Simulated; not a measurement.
Working through a test of scalar relativity of BGe (charge +1)

Computed with an electronic-structure code, Python API.

The cells in order, each with its output:

In [1]:
```python
import dft as az
from ase import Atoms
import numpy as np
```

In [2]:
```python
atoms = Atoms(["Ge", "B"], positions=[
    (0.0, 0.0, 0.0),
    (0.0, 0.0, 2.075),
])
mol = az.Crystal.molecule_from_ase(atoms)
```

In [3]:
```python
model = (
    mol.calculation()
    .functional("PBE0")
    .charge(1)  # electrons removed from the neutral system
    .spin("collinear", total=2)
    .forces()  # eV per angstrom
)
# a set contracted for a scalar-relativistic Hamiltonian goes with the relativistic run
sets = {"none": "cc-pVTZ", "scalar": "cc-pVTZ-DK"}
found = {kind: model.basis(gaussian=basis).pseudopotentials(relativity=kind).run().report for kind, basis in sets.items()}
for kind, each in found.items():
    dipole = 4.803205 * np.linalg.norm(each["charge_distribution"]["dipole_moment_e_ang"])
    print(f"{kind:7s} E = {each['free_energy_ev']:.4f} eV  dipole {dipole:.3f} D  largest force {np.abs(each['forces_ev_ang']).max():.4f} eV/A")
print(f"relativity lowers the total energy by {found['none']['free_energy_ev'] - found['scalar']['free_energy_ev']:.3f} eV")
```
```text
none    E = -57174.1706 eV  dipole 1.712 D  largest force 1.0671 eV/A
scalar  E = -57767.0218 eV  dipole 1.653 D  largest force 1.0319 eV/A
relativity lowers the total energy by 592.851 eV
```

Notes:
- Total energies depend on the basis set; only differences at equal settings carry meaning.
- The geometry is a force-field or estimated start, not a minimum of this method. The basis set changes with the Hamiltonian (a set recontracted for scalar relativity), and most of the change in the total lies in the cores.
- The species is open-shell (spin multiplicity 3).
- An ion's dipole depends on the origin; the program takes it about the centre of nuclear charge.
- The spin state was assumed, and another may lie lower.
- Wall time of the script: 17 s on 1 thread of Arm Neoverse V1 (shared host), peak memory 0.28 GiB.
